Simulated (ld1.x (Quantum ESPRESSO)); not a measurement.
**As: related potentials compared**

Aim: generate and test one potential in full, then change a few of its settings and see what happens to hardness, ghosts and transferability.

Method: ld1.x (Quantum ESPRESSO) 7.5, PBEsol, scalar-relativistic.

**1. Settings**

Typed settings, in words:

```json
{
 "element": "arsenic (As, Z = 33)",
 "type": "PAW",
 "frozen core": "[Ne]",
 "valence charge": "23",
 "reference configuration": "3s2 3p6 3d10 4s1.5 4p3.5",
 "partial waves": "3s (bound): rcut 0.90, rcutus 1.15 bohr; 4s (bound): rcut 0.90, rcutus 1.15 bohr; 3p (bound): rcut 0.85, rcutus 1.00 bohr; 4p (bound): rcut 0.85, rcutus 1.00 bohr; 3d (bound): rcut 1.15, rcutus 1.35 bohr; 3d channel at 1.75 Ry: rcut 1.15, rcutus 1.35 bohr; 4f channel at -0.15 Ry: rcut 0.95, rcutus 1.20 bohr; 4f channel at 1.55 Ry: rcut 0.95, rcutus 1.20 bohr",
 "local potential": "all-electron potential smoothed inside 1.20 bohr (lloc = -1)",
 "core correction": "Bessel-smoothed model core inside 0.70 bohr",
 "augmentation charge": "PSQ, inside the norm-conserving radii"
}
```

The nodes and maxima of the atom's own shells, from an earlier all-electron run, set the scale for the radii.

All-electron outer shells of the reference configuration (PBEsol, scalar-relativistic, ld1.x):

```csv
shell,level (eV),outermost node (bohr),outermost maximum (bohr)
2s,-1486.41,0.06,0.17
2p,-1303.84,–,0.14
3s,-190.77,0.25,0.52
3p,-134.33,0.22,0.52
3d,-41.48,–,0.47
4s,-14.95,0.73,1.61
4p,-5.53,0.78,1.97
```

**2. The first potential**

As.in reads:

```
 &input
   title='As', zed=33., rel=1, dft='PBESOL', iswitch=3,
   config='[Ar] 3d10 4s1.5 4p3.5 4f-2',
   nld=4, rlderiv=1.50, eminld=-16.0, emaxld=5.0, deld=0.04
 /
 &inputp
   pseudotype=3, lpaw=.true., tm=.true., lloc=-1, rcloc=1.20,
   nlcc=.true., new_core_ps=.true., rcore=0.70,
   which_augfun='PSQ', rmatch_augfun_nc=.true.,
   file_pseudopw='As.UPF', file_wfcaegen='ae.wfc', file_wfcncgen='nc.wfc', file_beta='beta', file_chi='chi', file_wfcusgen='us.wfc'
 /
8
3S  1  0   2.00   0.00  0.90  1.15  0.0
4S  2  0   1.50   0.00  0.90  1.15  0.0
3P  2  1   6.00   0.00  0.85  1.00  0.0
4P  3  1   3.50   0.00  0.85  1.00  0.0
3D  3  2  10.00   0.00  1.15  1.35  0.0
3D  3  2   0.00   1.75  1.15  1.35  0.0
4F  4  3  -2.00  -0.15  0.95  1.20  0.0
4F  4  3  -2.00   1.55  0.95  1.20  0.0
 &test
   configts(1)='3s2 3p6 3d10 4s1.5 4p3.5'
 /
```

Started as:

```sh
$ ld1.x < As.in > As.out
```

What the program wrote to As.out (without the banner and most projector matrices):

```text
     Program LD1 v.7.5
     --------------------------- All-electron run ----------------------------

     As
     scalar relativistic calculation

     atomic number is 33.00
     dft =PBESOL   lsd =0 sic =0 latt =0  beta=0.20 tr2=1.0E-14
     Exchange-correlation= PBESOL
                           (   1   4  10   8   0   0   0)
     mesh =1209 r(mesh) =  99.83237 a.u. xmin = -7.00 dx = 0.01250
     1 Ry =  13.60569312 eV, c = 137.03599908

     n l     nl                  e(Ry)          e(Ha)          e(eV)
     1 0     1S 1( 2.00)      -860.7371      -430.3685    -11710.9245
     2 0     2S 1( 2.00)      -109.2488       -54.6244     -1486.4053
     2 1     2P 1( 6.00)       -95.8304       -47.9152     -1303.8385
     3 0     3S 1( 2.00)       -14.0213        -7.0106      -190.7692
     3 1     3P 1( 6.00)        -9.8728        -4.9364      -134.3263
     3 2     3D 1(10.00)        -3.0488        -1.5244       -41.4810
     4 0     4S 1( 1.50)        -1.0989        -0.5495       -14.9517
     4 1     4P 1( 3.50)        -0.4061        -0.2031        -5.5253

     final scf error:  7.1E-15 reached in  35 iterations

     Etot =   -4518.070979 Ry,   -2259.035490 Ha,  -61471.487253 eV

     Ekin =    4604.609313 Ry,    2302.304657 Ha,   62648.901266 eV
     Encl =  -10892.168823 Ry,   -5446.084411 Ha, -148195.506445 eV
     Eh   =    1933.392045 Ry,     966.696022 Ha,   26305.138849 eV
     Exc  =    -163.903515 Ry,     -81.951757 Ha,   -2230.020924 eV

     normalization and overlap integrals

     s(1S/1S) =  1.000000  <r> =   0.0455  <r2> =    0.0028  r(max) =   0.0299
     s(2S/2S) =  1.000000  <r> =   0.2029  <r2> =    0.0485  r(max) =   0.1701
     s(2P/2P) =  1.000000  <r> =   0.1773  <r2> =    0.0385  r(max) =   0.1358
     s(3S/3S) =  1.000000  <r> =   0.5987  <r2> =    0.4132  r(max) =   0.5239
     s(3P/3P) =  1.000000  <r> =   0.6175  <r2> =    0.4481  r(max) =   0.5239
     s(3D/3D) =  1.000000  <r> =   0.6778  <r2> =    0.5810  r(max) =   0.4740
     s(4S/4S) =  1.000000  <r> =   1.9268  <r2> =    4.2776  r(max) =   1.6136
     s(4P/4P) =  1.000000  <r> =   2.5103  <r2> =    7.4630  r(max) =   1.9709

     ------------------------ End of All-electron run ------------------------

     --------------------- Generating PAW atomic setup --------------------

      Generating local potential from pseudized AE potential:
      Matching radius rcloc =   1.2000

      Local pseudo, rcloc= 1.195 Estimated cut-off energy=    17.22 Ry

      Computing core charge for nlcc:

       r > 0.71 : true rho core
      Core charge pseudized with two Bessel functions
      Integrated core pseudo-charge :   0.11
      Wfc-us  3S rcutus= 1.137  Estimated cut-off energy=    43.42 Ry
      Wfc-us  4S rcutus= 1.137  Estimated cut-off energy=    89.90 Ry
      Wfc-us  3P rcutus= 1.003  Estimated cut-off energy=    83.75 Ry
      Wfc-us  4P rcutus= 1.003  Estimated cut-off energy=   156.85 Ry
      Wfc-us  3D rcutus= 1.355  Estimated cut-off energy=    65.53 Ry
      Wfc-us  3D rcutus= 1.355  Estimated cut-off energy=    54.99 Ry
      Wfc-us  4F rcutus= 1.195  Estimated cut-off energy=    97.66 Ry
      Wfc-us  4F rcutus= 1.195  Estimated cut-off energy=    98.97 Ry

     Required augmentation: PSQ   radius:    1.350000

     Q pseudized with Bessel functions
     Expected ecutrho=     609.8538 due to l1=  1   l2=  2

     Estimated PAW energy = -767.637404 Ryd

     The PAW screened D coefficients
    -2.42711     3.80126     0.00000     0.00000     0.00000     0.00000
     0.00000     0.00000
     3.80126     1.57899     0.00000     0.00000     0.00000     0.00000
     0.00000     0.00000
     0.00000     0.00000    -7.92884    -1.42983     0.00000     0.00000
     0.00000     0.00000
     0.00000     0.00000    -1.42983    -1.37037     0.00000     0.00000
     0.00000     0.00000
     0.00000     0.00000     0.00000     0.00000    -3.85362    -0.55843
     0.00000     0.00000
     0.00000     0.00000     0.00000     0.00000    -0.55843     0.57138
     0.00000     0.00000
     0.00000     0.00000     0.00000     0.00000     0.00000     0.00000
    -0.11132    -0.12250
     0.00000     0.00000     0.00000     0.00000     0.00000     0.00000
    -0.12250    -0.13286

     The PAW descreened D coefficients (US)
    -2.35409    -2.61824     0.00000     0.00000     0.00000     0.00000
     0.00000     0.00000
    -2.61824    -5.31444     0.00000     0.00000     0.00000     0.00000
     0.00000     0.00000
     0.00000     0.00000    -3.92094    -2.69656     0.00000     0.00000
     0.00000     0.00000
     0.00000     0.00000    -2.69656    -3.15003     0.00000     0.00000
     0.00000     0.00000
     0.00000     0.00000     0.00000     0.00000     8.50691     5.77570
     0.00000     0.00000
     0.00000     0.00000     0.00000     0.00000     5.77570     3.67820
     0.00000     0.00000
     0.00000     0.00000     0.00000     0.00000     0.00000     0.00000
    -0.11465    -0.11686
     0.00000     0.00000     0.00000     0.00000     0.00000     0.00000
    -0.11686    -0.11698

     ------------------- End of pseudopotential generation -------------------

     [... the all-electron block is printed once more ...]


     Computing logarithmic derivative in   1.50646
     Computing logarithmic derivative in   1.50646
     Computing the partial wave expansion
     R is outside the sphere for l=    0 j= 0.00
     R is outside the sphere for l=    0 j= 0.00
     R is outside the sphere for l=    1 j= 0.00
     R is outside the sphere for l=    1 j= 0.00
     R is outside the sphere for l=    2 j= 0.00
     R is outside the sphere for l=    2 j= 0.00
     R is outside the sphere for l=    3 j= 0.00
     R is outside the sphere for l=    3 j= 0.00

     ---------------------- Testing the pseudopotential ----------------------

     As
     scalar relativistic calculation

     atomic number is 33.00   valence charge is 23.00
     dft = SLA  PW   PSX  PSC   lsd =0 sic =0 latt =0  beta=0.20 tr2=1.0E-14
     mesh =1209 r(mesh) =  99.83237 xmin = -7.00 dx = 0.01250

     n l     nl             e AE (Ry)        e PS (Ry)    De AE-PS (Ry)
     1 0     3S   1( 2.00)      -14.02128      -14.02066       -0.00062
     2 1     3P   1( 6.00)       -9.87280       -9.87226       -0.00054
     3 2     3D   1(10.00)       -3.04879       -3.04826       -0.00054
     2 0     4S   1( 1.50)       -1.09893       -1.09885       -0.00008
     3 1     4P   1( 3.50)       -0.40610       -0.40607       -0.00004

     eps = 9.8E-15  iter = 20

     Etot =   -4518.070979 Ry,   -2259.035490 Ha,  -61471.487253 eV
     Etotps =  -767.637305 Ry,    -383.818653 Ha,  -10444.237607 eV

     Ekin =     728.249968 Ry,     364.124984 Ha,    9908.345582 eV
     Encl =   -1891.212409 Ry,    -945.606204 Ha,  -25731.255662 eV
     Ehrt =     559.229456 Ry,     279.614728 Ha,    7608.704359 eV
     Ecxc =    -163.904321 Ry,     -81.952160 Ha,   -2230.031887 eV
     (Ecc =      -0.122069 Ry,      -0.061034 Ha,      -1.660829 eV)

     ---------------------- End of pseudopotential test ----------------------
```

It took 5.1 s on 1 thread, shared host. This counts the later configuration tests of the new file too.

All-electron and pseudo partial waves u(r) = r·R(r), from the program's wave files:

```
r (bohr)    3s AE   3s PS   3d AE   3d PS
   0.068  -0.1588  0.2860  0.0814  0.0013
   0.135  -0.7805  0.5531  0.3411  0.0097
   0.202  -0.4525  0.7923  0.6475  0.0312
   0.270   0.2289  0.9952  0.9071  0.0704
   0.338   0.8372  1.1493  1.0822  0.1283
   0.405   1.2274  1.2487  1.1745  0.2021
   0.473   1.4147  1.2956  1.2031  0.2893
   0.540   1.4443  1.2913  1.1856  0.3809
   0.608   1.3736  1.2420  1.1377  0.4718
   0.675   1.2489  1.1577  1.0728  0.5516
   0.742   1.1004  1.0480  0.9986  0.6150
   0.810   0.9456  0.9216  0.9195  0.6577
   0.878   0.7985  0.7906  0.8406  0.6763
   0.945   0.6671  0.6658  0.7652  0.6717
   1.013   0.5500  0.5503  0.6925  0.6467
   1.080   0.4510  0.4511  0.6256  0.6070
   1.148   0.3663  0.3663  0.5628  0.5574
   1.215   0.2967  0.2967  0.5060  0.5052
   1.283   0.2386  0.2386  0.4535  0.4535
   1.350   0.1917  0.1917  0.4065  0.4065
   1.418   0.1530  0.1530  0.3634  0.3634
   1.485   0.1222  0.1222  0.3252  0.3252
   1.553   0.0970  0.0970  0.2902  0.2902
   1.620   0.0772  0.0772  0.2593  0.2593
   1.688   0.0610  0.0610  0.2312  0.2312
   1.755   0.0484  0.0484  0.2063  0.2063
```

**3. Transferability test**

As.test.in reads:

```
 &input
   title='As', zed=33., rel=1, dft='PBESOL', iswitch=2,
   config='[Ar] 3d10 4s1.5 4p3.5 4f-2'
 /
 &test
   file_pseudo='As.UPF', nconf=8,
   configts(1)='3s2 3p6 3d10 4s1.5 4p3.5',
   configts(2)='3s2 3p6 3d10 4s2 4p3',
   configts(3)='3s2 3p6 3d10 4s2 4p2',
   configts(4)='3s2 3p6 3d10 4s2 4p1',
   configts(5)='3s2 3p6 3d9 4s2 4p3',
   configts(6)='3s1 3p6 3d10 4s2 4p3',
   configts(7)='3s2 3p5 3d10 4s2 4p3',
   configts(8)='3s2 3p6 3d10 4s2 4p2.5'
 /
```

Started as:

```sh
$ ld1.x < As.test.in > As.test.out
```

As.test.out, the pseudopotential blocks:

```text
     ---------------------- Testing the pseudopotential ----------------------

     As
     scalar relativistic calculation

     atomic number is 33.00   valence charge is 23.00
     dft =SLA  PW   PSX  PSC   lsd =0 sic =0 latt =0  beta=0.20 tr2=1.0E-14
     mesh =1209 r(mesh) =  99.83237 xmin = -7.00 dx = 0.01250

     n l     nl             e AE (Ry)        e PS (Ry)    De AE-PS (Ry)
     1 0     3S   1( 2.00)      -14.02128      -14.02066       -0.00062
     2 1     3P   1( 6.00)       -9.87280       -9.87226       -0.00054
     3 2     3D   1(10.00)       -3.04879       -3.04826       -0.00054
     2 0     4S   1( 1.50)       -1.09893       -1.09885       -0.00008
     3 1     4P   1( 3.50)       -0.40610       -0.40607       -0.00004

     eps = 8.5E-15  iter = 14

     Etot =   -4518.070979 Ry,   -2259.035490 Ha,  -61471.487253 eV
     Etotps =  -767.637305 Ry,    -383.818652 Ha,  -10444.237599 eV

     Ekin =     728.249966 Ry,     364.124983 Ha,    9908.345553 eV
     Encl =   -1891.212406 Ry,    -945.606203 Ha,  -25731.255621 eV
     Ehrt =     559.229455 Ry,     279.614728 Ha,    7608.704355 eV
     Ecxc =    -163.904320 Ry,     -81.952160 Ha,   -2230.031886 eV
     (Ecc =      -0.122069 Ry,      -0.061034 Ha,      -1.660829 eV)

     ---------------------- End of pseudopotential test ----------------------

     ---------------------- Testing the pseudopotential ----------------------

     As
     scalar relativistic calculation

     atomic number is 33.00   valence charge is 23.00
     dft =SLA  PW   PSX  PSC   lsd =0 sic =0 latt =0  beta=0.20 tr2=1.0E-14
     mesh =1209 r(mesh) =  99.83237 xmin = -7.00 dx = 0.01250

     n l     nl             e AE (Ry)        e PS (Ry)    De AE-PS (Ry)
     1 0     3S   1( 2.00)      -13.95782      -13.94978       -0.00804  !
     2 1     3P   1( 6.00)       -9.80962       -9.80340       -0.00621  !
     3 2     3D   1(10.00)       -2.98719       -2.98031       -0.00687  !
     2 0     4S   1( 2.00)       -1.06594       -1.06450       -0.00144
     3 1     4P   1( 3.00)       -0.38192       -0.38172       -0.00020

     eps = 6.3E-15  iter = 19

     Etot =   -4518.415180 Ry,   -2259.207590 Ha,  -61476.170341 eV
     Etotps =  -767.981233 Ry,    -383.990617 Ha,  -10448.916987 eV
     dEtot_ae =      -0.344201 Ry
     dEtot_ps =      -0.343929 Ry,   Delta E=      -0.000272 Ry

     Ekin =     727.912719 Ry,     363.956359 Ha,    9903.757075 eV
     Encl =   -1892.559021 Ry,    -946.279511 Ha,  -25749.577259 eV
     Ehrt =     560.627115 Ry,     280.313557 Ha,    7627.720476 eV
     Ecxc =    -163.962046 Ry,     -81.981023 Ha,   -2230.817279 eV
     (Ecc =      -0.122069 Ry,      -0.061034 Ha,      -1.660829 eV)

     ---------------------- End of pseudopotential test ----------------------

     ---------------------- Testing the pseudopotential ----------------------

     As
     scalar relativistic calculation

     atomic number is 33.00   valence charge is 23.00
     dft =SLA  PW   PSX  PSC   lsd =0 sic =0 latt =0  beta=0.20 tr2=1.0E-14
     mesh =1209 r(mesh) =  99.83237 xmin = -7.00 dx = 0.01250

     n l     nl             e AE (Ry)        e PS (Ry)    De AE-PS (Ry)
     1 0     3S   1( 2.00)      -14.67702      -14.67231       -0.00472
     2 1     3P   1( 6.00)      -10.52874      -10.52516       -0.00358
     3 2     3D   1(10.00)       -3.70484       -3.70082       -0.00402
     2 0     4S   1( 2.00)       -1.71853       -1.71758       -0.00096
     3 1     4P   1( 2.00)       -0.98166       -0.98144       -0.00022

     eps = 9.9E-15  iter = 18

     Etot =   -4517.742078 Ry,   -2258.871039 Ha,  -61467.012316 eV
     Etotps =  -767.308272 Ry,    -383.654136 Ha,  -10439.760883 eV
     dEtot_ae =       0.328902 Ry
     dEtot_ps =       0.329033 Ry,   Delta E=      -0.000131 Ry

     Ekin =     727.446036 Ry,     363.723018 Ha,    9897.407534 eV
     Encl =   -1875.996326 Ry,    -937.998163 Ha,  -25524.230311 eV
     Ehrt =     544.685357 Ry,     272.342679 Ha,    7410.821822 eV
     Ecxc =    -163.443340 Ry,     -81.721670 Ha,   -2223.759928 eV
     (Ecc =      -0.122069 Ry,      -0.061034 Ha,      -1.660829 eV)

     ---------------------- End of pseudopotential test ----------------------

     ---------------------- Testing the pseudopotential ----------------------

     As
     scalar relativistic calculation

     atomic number is 33.00   valence charge is 23.00
     dft =SLA  PW   PSX  PSC   lsd =0 sic =0 latt =0  beta=0.20 tr2=1.0E-14
     mesh =1209 r(mesh) =  99.83237 xmin = -7.00 dx = 0.01250

     n l     nl             e AE (Ry)        e PS (Ry)    De AE-PS (Ry)
     1 0     3S   1( 2.00)      -15.52944      -15.53260        0.00316
     2 1     3P   1( 6.00)      -11.38086      -11.38365        0.00278
     3 2     3D   1(10.00)       -4.55372       -4.55659        0.00286
     2 0     4S   1( 2.00)       -2.46148       -2.46200        0.00052
     3 1     4P   1( 1.00)       -1.66813       -1.66832        0.00019

     eps = 9.1E-15  iter = 15

     Etot =   -4516.423421 Ry,   -2258.211711 Ha,  -61449.071082 eV
     Etotps =  -765.989493 Ry,    -382.994747 Ha,  -10421.817984 eV
     dEtot_ae =       1.647558 Ry
     dEtot_ps =       1.647811 Ry,   Delta E=      -0.000253 Ry

     Ekin =     726.543137 Ry,     363.271569 Ha,    9885.122965 eV
     Encl =   -1856.248179 Ry,    -928.124089 Ha,  -25255.543081 eV
     Ehrt =     526.547009 Ry,     263.273505 Ha,    7164.037023 eV
     Ecxc =    -162.831461 Ry,     -81.415731 Ha,   -2215.434891 eV
     (Ecc =      -0.122069 Ry,      -0.061034 Ha,      -1.660829 eV)

     ---------------------- End of pseudopotential test ----------------------
```

4 tests gave no usable energy difference (3s2 3p6 3d9 4s2 4p3; 3s1 3p6 3d10 4s2 4p3; 3s2 3p5 3d10 4s2 4p3; 3s2 3p6 3d10 4s2 4p2.5); the test run stopped with "negative norm?".

The tests as a table, with energies relative to 3s2 3p6 3d10 4s1.5 4p3.5. The frozen-core shift comes from a second all-electron run, not shown, with the core orbitals held at their reference shape; it is that run's ΔE less the relaxed one.

| valence configuration | charge | ΔE all-electron (eV) | error AE − PS (meV) | frozen-core shift (meV) |
| --- | --- | --- | --- | --- |
| 3s2 3p6 3d10 4s2 4p3 | 0 | -4.683 | -3.7 | -0.2 |
| 3s2 3p6 3d10 4s2 4p2 | +1 | 4.475 | -1.8 | +0.4 |
| 3s2 3p6 3d10 4s2 4p1 | +2 | 22.416 | -3.4 | +1.8 |

**4. Logarithmic derivatives**

Taken from the files of the generation run. The phase is arctan(r·u′/u) with u = r·R, unwrapped, with energies in Ry. A pole is an energy at which the radial function vanishes at the test radius. The pseudo phase is shifted by a multiple of π to meet the all-electron one at the reference energy. Levels narrower than the energy grid can be missing from the poles. Left out: s, where the overlap operator is not positive , so their phases aren't trusted. The last column is the largest difference on the grid between −1 and +1 Ry.

| channel | radius (bohr) | reference (Ry) | poles AE | poles PS | window around the reference with phases within 0.05 rad (Ry) | largest difference near zero (rad) |
| --- | --- | --- | --- | --- | --- | --- |
| p | 1.51 | -0.41 | -9.71 | -9.71 | the whole range | 0.000 |
| d | 1.51 | -3.05 | -2.65 | -2.65 | below 4.1 | 0.002 |
| f | 1.51 | -0.15 | none | none | the whole range | 0.000 |

Phases (rad) along the scan:

```
E (Ry)    d AE    d PS   f AE   f PS
-16.00   1.403   1.406  1.418  1.418
-15.04   1.397   1.401  1.414  1.414
-14.08   1.391   1.395  1.410  1.410
-13.12   1.385   1.388  1.405  1.405
-12.16   1.377   1.381  1.400  1.400
-11.20   1.368   1.372  1.395  1.395
-10.24   1.358   1.362  1.389  1.389
 -9.28   1.346   1.350  1.382  1.382
 -8.32   1.331   1.335  1.374  1.374
 -7.36   1.312   1.317  1.365  1.365
 -6.40   1.286   1.290  1.356  1.356
 -5.44   1.244   1.249  1.345  1.345
 -4.48   1.155   1.161  1.331  1.331
 -3.52   0.578   0.589  1.316  1.316
 -2.56  -1.610  -1.608  1.298  1.298
 -1.60  -1.786  -1.783  1.274  1.274
 -0.64  -1.870  -1.868  1.245  1.245
  0.32  -1.951  -1.950  1.207  1.207
  1.28  -2.058  -2.057  1.154  1.154
  2.24  -2.229  -2.229  1.075  1.075
  3.20  -2.556  -2.545  0.948  0.948
  4.16  -3.180  -3.127  0.716  0.716
```

**5. Cutoff and ghost test in a Bessel basis**

A separate test, outside the generator: the pseudo-atom's Hamiltonian at the reference potential is diagonalised in spherical Bessel functions j_l(qr) that vanish at 20 bohr, with q² up to the cutoff.

No cutoffs are read. The overlap operator is not positive in s (lowest eigenvalue -12.183), so the test is not defined there. The ghost test is not conclusive.

[end of part 1 of 2]
